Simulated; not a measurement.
# AgCl (NiAs type): Wannier inputs, tried as typed

Which of these Wannier inputs for AgCl (NiAs type) end well? Each is run as it stands.

Program: an electronic-structure code. Level of theory: plane waves, PAW; the settings change from run to run, as each input shows. These are calculated values, not measurements.

### Step 1. The system as given

It takes space group P6_3/mmc (No. 194, hexagonal). The conventional cell has a = 4.005 Å, b = 4.005 Å, c = 6.201 Å, α = 90.00°, β = 90.00°, γ = 120.00°. Ag (site symmetry -3m) has 6 Cl at 2.78 Å and 2 Ag at 3.10 Å as nearest neighbours. Cl (site symmetry -6m2) is surrounded by 6 Ag at 2.78 Å.

Coordinates:

```cif
data_structure
_symmetry_space_group_name_H-M 'P 1'
_symmetry_Int_Tables_number 1
_cell_length_a 4.0049
_cell_length_b 4.0049
_cell_length_c 6.2010
_cell_angle_alpha 90.000
_cell_angle_beta 90.000
_cell_angle_gamma 120.000
_cell_volume 86.13
loop_
_atom_site_label
_atom_site_type_symbol
_atom_site_fract_x
_atom_site_fract_y
_atom_site_fract_z
_atom_site_occupancy
Ag1 Ag 0.00000 0.00000 0.00000 1
Ag2 Ag 0.00000 0.00000 0.50000 1
Cl1 Cl 0.33333 0.66667 0.25000 1
Cl2 Cl 0.66667 0.33333 0.75000 1
```

Cell and atoms come from an earlier r2SCAN relaxation.

### Step 2. Try 1

The input, input.yaml:

```yaml
crystal:
  lattice:
    - [4.0048623957, 0.0, 0.0]
    - [-2.0024311978, 3.4683125733, 0.0]
    - [0.0, 0.0, 6.2010352789]
  atoms:
    - { symbol: Ag, position: [0.0, 0.0, 0.0] }
    - { symbol: Ag, position: [0.0, 0.0, 0.5] }
    - { symbol: Cl, position: [0.3333333333, 0.6666666667, 0.25] }
    - { symbol: Cl, position: [0.6666666667, 0.3333333333, 0.75] }
kpoints:
  mp_grid: { grid: [6, 6, 4] }
  band_path:
    path:
      - [[0.0, 0.0, 0.0], [0.5, -2.5921419803e-17, 0.0], [0.3333333333333, 0.3333333333333, 0.0], [0.0, 0.0, 0.0], [0.0, 0.0, 0.5], [0.5, -2.5921419803e-17, 0.5], [0.3333333333333, 0.3333333333333, 0.5], [0.0, 0.0, 0.5]]
      - [[0.5, -2.5921419803e-17, 0.5], [0.5, -2.5921419803e-17, 0.0]]
      - [[0.3333333333333, 0.3333333333333, 0.5], [0.3333333333333, 0.3333333333333, 0.0]]
    npoints: 10
hamiltonian:
  xc: pbe
scf:
  occupations: { method: fixed }
  n_extra_bands: 6
output:
  forces: false
  stress: false
  eigenvalues: true
  wannier:
    kmesh: [5, 5, 5]
    projections: [{ species: Cl, l: s, shell: 3 }, { species: Cl, l: p, shell: 3 }]
    minimise: true
    write_hr: true
    conv_tol: 1.0e-08
    max_iter: 1000
```

Run with:

```
$ dft run input.yaml --threads 4 --pin off --max-ram 3686MiB --backend cpu --events-out ev --progress --plain --runs-dir out
```

What it wrote, cut to the lines that bear on the results:

```text
Warning: RAYON_NUM_THREADS=4 ignored (pool sized by the plan → 4); use --threads N
scf.n_extra_bands = 6 over 26 filled bands (N_el = 52.0): the run solves 32 bands
[...]
Pseudopotentials: kind: paw
Pseudopotential: Ag, paw, valence charge 19, recommended cutoff 420 eV (normal), Ag.paw
Pseudopotential: Cl, paw, valence charge 7, recommended cutoff 420 eV (normal), Cl.paw
Functional definition: PBE
[...]
Crystal: 4 atoms, lattice volume = 86.133 Å³
Basis set: ecut = 420 eV, 1701 PW (Γ)
Bands: 32, of which v1, the nominal top of the filled ones, is band 26 counted from 1 (25 counted from 0)
Symmetry: 24 space group operations
Space group: P63/mmc (ITA 194), of the structure as read, at distance tolerance 4.4e-5 Å
k-points: 21 of 144
[...]
SCF iter   1: F=—  HF=-17341.775216 eV  |F-HF|=—  |Δ(HF+E_count)|=         —  Δρ=1.06e-3  dr2=6.28e-4  ethr=1.77e-3  ⟨swp⟩=4.2  Hψ=2061  notcnv=0  defer=76
[...]
SCF iter   6: F=-17341.776842 eV  HF=-17341.776842 eV  |F-HF|=5.69e-8  |Δ(HF+E_count)|=   2.30e-7  Δρ=7.08e-6  dr2=4.79e-8  ethr=1.92e-10  ⟨swp⟩=8.7  Hψ=2626  notcnv=0
[...]
NSCF: frozen V_eff on 93 k-points
NSCF: frozen V_eff on 19 k-points
the Wannier pass solved 19 of the 125 points of its mesh, and has the states at the others by symmetry: states obtained by the crystal's operations at points that were solved too leave a residual of 4.20e-13 eV (read by the count's bands and the next), within 5.56e-6 eV
SCF converged after 6 iterations
Free energy (F): -17341.776842 eV
[...]
E sigma→0 (E₀):  -17341.776842 eV
Fermi energy:    7.834180 eV
[...]
--- Band table (eV; the first three rows and the last of 21) ---
[...]
Wannier search: line search 1 of at most 1000: gauge-dependent spread (as the search counts it) 3.1345446 Å², largest recent change 6.7e-2 Å² and fall left 1.7e-3 Å² against conv_tol 1.0e-8 Å², 0 stops escaped
```

Wall time 2.6 s (4 threads of Arm Neoverse V2, shared host); peak memory 0.39 GiB.

wannier.win names the bands that the functions span: 9-10, combinations of 11-26 (counted from 1; 26 are filled). Combinations are drawn from entangled bands, so such a model needn't follow any one band.

The head of wannier.spreads.toml:

```toml
omega_i_ang2 = 16.838201375801646
omega_d_ang2 = 0.005239620333633577
omega_od_ang2 = 1.6065347973360797
omega_total_ang2 = 18.44997579347136
least_projectability = 0.7512896392865596
b_vectors_match_mmn = true
n_iter = 32
converged = true
rejected_fitted_steps = 1
```

The functions (centres in Å, on-site energies from the top of the filled bands):

```tsv
n	x	y	z	spread (Å²)	on-site (eV)	nearest atoms	distance (Å)
1	-0.414	2.551	1.690	2.252	-5.985	Cl3	0.50
2	2.416	0.917	4.791	2.252	-5.985	Cl4	0.50
3	0.000	2.312	1.127	2.470	-5.614	Cl3	0.42
4	0.414	2.551	1.690	2.252	-5.985	Cl3	0.50
5	0.000	1.834	1.690	2.252	-5.985	Cl3	0.50
6	2.002	1.156	4.227	2.470	-5.614	Cl4	0.42
7	1.588	0.917	4.791	2.252	-5.985	Cl4	0.50
8	2.002	1.634	4.791	2.252	-5.985	Cl4	0.50
```

Along the path each interpolated band stays within 0.00, 0.00, 0.33, 0.37, 0.65, 0.65, 0.65, 0.65 eV of the nearest computed level, from the lowest band up.

### Step 3. Try 2

input.yaml: that of step 2 with these lines changed.

```diff
@@ -28,3 +28,3 @@
   wannier:
-    kmesh: [5, 5, 5]
+    kmesh: [3, 3, 3]
     projections: [{ species: Cl, l: s, shell: 3 }, { species: Cl, l: p, shell: 3 }]
```

Run with:

```
$ dft run input.yaml --threads 4 --pin off --max-ram 3686MiB --backend cpu --events-out ev --progress --plain --runs-dir out
```

What it wrote, cut to the lines that bear on the results:

```text
Warning: RAYON_NUM_THREADS=4 ignored (pool sized by the plan → 4); use --threads N
scf.n_extra_bands = 6 over 26 filled bands (N_el = 52.0): the run solves 32 bands
[...]
[... 4 set-up lines as earlier in the session ...]
[...]
Crystal: 4 atoms, lattice volume = 86.133 Å³
Basis set: ecut = 420 eV, 1701 PW (Γ)
Bands: 32, of which v1, the nominal top of the filled ones, is band 26 counted from 1 (25 counted from 0)
[... 2 set-up lines as earlier in the session ...]
k-points: 21 of 144
[...]
SCF iter   1: F=—  HF=-17341.775216 eV  |F-HF|=—  |Δ(HF+E_count)|=         —  Δρ=1.06e-3  dr2=6.28e-4  ethr=1.77e-3  ⟨swp⟩=4.2  Hψ=2061  notcnv=0  defer=76
[...]
SCF iter   6: F=-17341.776842 eV  HF=-17341.776842 eV  |F-HF|=5.69e-8  |Δ(HF+E_count)|=   2.30e-7  Δρ=7.08e-6  dr2=4.79e-8  ethr=1.92e-10  ⟨swp⟩=8.7  Hψ=2626  notcnv=0
[...]
NSCF: frozen V_eff on 93 k-points
NSCF: frozen V_eff on 10 k-points
the Wannier pass solved 10 of the 27 points of its mesh, and has the states at the others by symmetry: states obtained by the crystal's operations at points that were solved too leave a residual of 3.62e-13 eV (read by the count's bands and the next), within 4.76e-6 eV
SCF converged after 6 iterations
Free energy (F): -17341.776842 eV
[...]
E sigma→0 (E₀):  -17341.776842 eV
Fermi energy:    7.834180 eV
[...]
--- Band table (eV; the first three rows and the last of 21) ---
[...]
Wannier search: line search 1 of at most 1000: gauge-dependent spread (as the search counts it) 2.9183241 Å², largest recent change 3.4e-2 Å² and fall left 1.9e-3 Å² against conv_tol 1.0e-8 Å², 0 stops escaped
```

Wall time 2 s (4 threads of Arm Neoverse V2, shared host); peak memory 0.38 GiB.

wannier.win names the bands that the functions span: 9-10, combinations of 11-26 (counted from 1; 26 are filled). Combinations are drawn from entangled bands, so such a model needn't follow any one band.

The head of wannier.spreads.toml:

```toml
omega_i_ang2 = 11.91561496658538
omega_d_ang2 = 0.0029881877165094757
omega_od_ang2 = 1.5457199750943007
omega_total_ang2 = 13.46432312939619
least_projectability = 0.8006778530007339
b_vectors_match_mmn = true
n_iter = 37
converged = true
rejected_fitted_steps = 1
```

The functions (centres in Å, on-site energies from the top of the filled bands):

```tsv
n	x	y	z	spread (Å²)	on-site (eV)	nearest atoms	distance (Å)
1	-0.415	2.552	1.404	1.693	-5.893	Cl3	0.50
2	2.417	0.917	4.797	1.693	-5.893	Cl4	0.50
3	0.000	2.312	1.995	1.652	-5.855	Cl3	0.45
4	0.415	2.552	1.404	1.693	-5.893	Cl3	0.50
5	0.000	1.833	1.404	1.693	-5.893	Cl3	0.50
6	2.002	1.156	4.206	1.652	-5.855	Cl4	0.45
7	1.587	0.917	4.797	1.693	-5.893	Cl4	0.50
8	2.002	1.635	4.797	1.693	-5.893	Cl4	0.50
```

Along the path each interpolated band stays within 0.06, 0.06, 0.50, 0.40, 0.63, 0.63, 0.63, 0.63 eV of the nearest computed level, from the lowest band up.

### Step 4. Try 3

input.yaml: that of step 3 with these lines changed.

```diff
@@ -28,7 +28,11 @@
   wannier:
-    kmesh: [3, 3, 3]
-    projections: [{ species: Cl, l: s, shell: 3 }, { species: Cl, l: p, shell: 3 }]
+    kmesh: [6, 6, 4]
+    projections: [{ species: Ag, l: d, shell: 4 }]
     minimise: true
     write_hr: true
-    conv_tol: 1.0e-08
+    conv_tol: 0.001
     max_iter: 1000
+  write_density: true
+  write_potential: true
+  elf: true
+  volumetric_format: npy
```

Run with:

```
$ dft run input.yaml --threads 4 --pin off --max-ram 3686MiB --backend cpu --events-out ev --progress --plain --runs-dir out
```

What it wrote, cut to the lines that bear on the results:

```text
Warning: RAYON_NUM_THREADS=4 ignored (pool sized by the plan → 4); use --threads N
scf.n_extra_bands = 6 over 26 filled bands (N_el = 52.0): the run solves 32 bands
[...]
[... 4 set-up lines as earlier in the session ...]
[...]
Crystal: 4 atoms, lattice volume = 86.133 Å³
Basis set: ecut = 420 eV, 1701 PW (Γ)
Bands: 32, of which v1, the nominal top of the filled ones, is band 26 counted from 1 (25 counted from 0)
[... 2 set-up lines as earlier in the session ...]
k-points: 21 of 144
[...]
SCF iter   1: F=—  HF=-17341.775216 eV  |F-HF|=—  |Δ(HF+E_count)|=         —  Δρ=1.06e-3  dr2=6.28e-4  ethr=1.77e-3  ⟨swp⟩=4.2  Hψ=2061  notcnv=0  defer=76
[...]
SCF iter   6: F=-17341.776842 eV  HF=-17341.776842 eV  |F-HF|=5.69e-8  |Δ(HF+E_count)|=   2.30e-7  Δρ=7.08e-6  dr2=4.79e-8  ethr=1.92e-10  ⟨swp⟩=8.7  Hψ=2626  notcnv=0
[...]
NSCF: frozen V_eff on 93 k-points
NSCF: frozen V_eff on 25 k-points
the Wannier pass solved 25 of the 144 points of its mesh, and has the states at the others by symmetry: states obtained by the crystal's operations at points that were solved too leave a residual of 7.08e-13 eV (read by the count's bands and the next), within 5.56e-6 eV
SCF converged after 6 iterations
Free energy (F): -17341.776842 eV
[...]
E sigma→0 (E₀):  -17341.776842 eV
Fermi energy:    7.834180 eV
[...]
--- Band table (eV; the first three rows and the last of 21) ---
[...]
Wannier search: line search 1 of at most 1000: gauge-dependent spread (as the search counts it) 0.1894410 Å², largest recent change 2.9e-2 Å² and fall left 4.0e-6 Å² against conv_tol 1.0e-3 Å², 0 stops escaped
```

Wall time 2.8 s (4 threads of Arm Neoverse V2, shared host); peak memory 0.41 GiB.

wannier.win names the bands that the functions span: combinations of 11-26 (counted from 1; 26 are filled). Combinations are drawn from entangled bands, so such a model needn't follow any one band.

The head of wannier.spreads.toml:

```toml
omega_i_ang2 = 15.437988182454475
omega_d_ang2 = 0.000000000000000002626284722729828
omega_od_ang2 = 0.1779417323270258
omega_total_ang2 = 15.615929914781502
least_projectability = 0.8335170653014033
b_vectors_match_mmn = true
n_iter = 11
converged = true
rejected_fitted_steps = 0
```

The functions (centres in Å, on-site energies from the top of the filled bands):

```tsv
n	x	y	z	spread (Å²)	on-site (eV)	nearest atoms	distance (Å)
1	0.000	0.000	0.000	1.529	-2.177	Ag1	0.00
2	0.000	0.000	0.000	1.933	-2.275	Ag1	0.00
3	0.000	0.000	0.000	1.928	-2.274	Ag1	0.00
4	0.000	0.000	0.000	1.210	-2.139	Ag1	0.00
5	0.000	0.000	0.000	1.208	-2.138	Ag1	0.00
6	0.000	0.000	3.101	1.529	-2.177	Ag2	0.00
7	0.000	0.000	3.101	1.933	-2.275	Ag2	0.00
8	0.000	0.000	3.101	1.928	-2.274	Ag2	0.00
9	0.000	0.000	3.101	1.210	-2.139	Ag2	0.00
10	0.000	0.000	3.101	1.208	-2.138	Ag2	0.00
```

Along the path each interpolated band stays within 0.66, 0.66, 0.66, 0.66, 0.31, 0.18, 0.15, 0.14, 0.20, 0.20 eV of the nearest computed level, from the lowest band up.

### Step 5. How the runs ended

| try | settings | ended | result | time |
| --- | --- | --- | --- | --- |
| 1 | PBE, 8 functions, 5×5×5 | converged | spread 18.45 Å² | 2.6 s |
| 2 | PBE, 8 functions, 3×3×3 | converged | spread 13.46 Å² | 2 s |
| 3 | PBE, 10 functions, 6×6×4 | converged | spread 15.62 Å² | 2.8 s |

**Reading.** 3 converged. The mean spread of a function spans 1.56 to 2.31 Å². These numbers test the settings; they aren't properties of the solid.
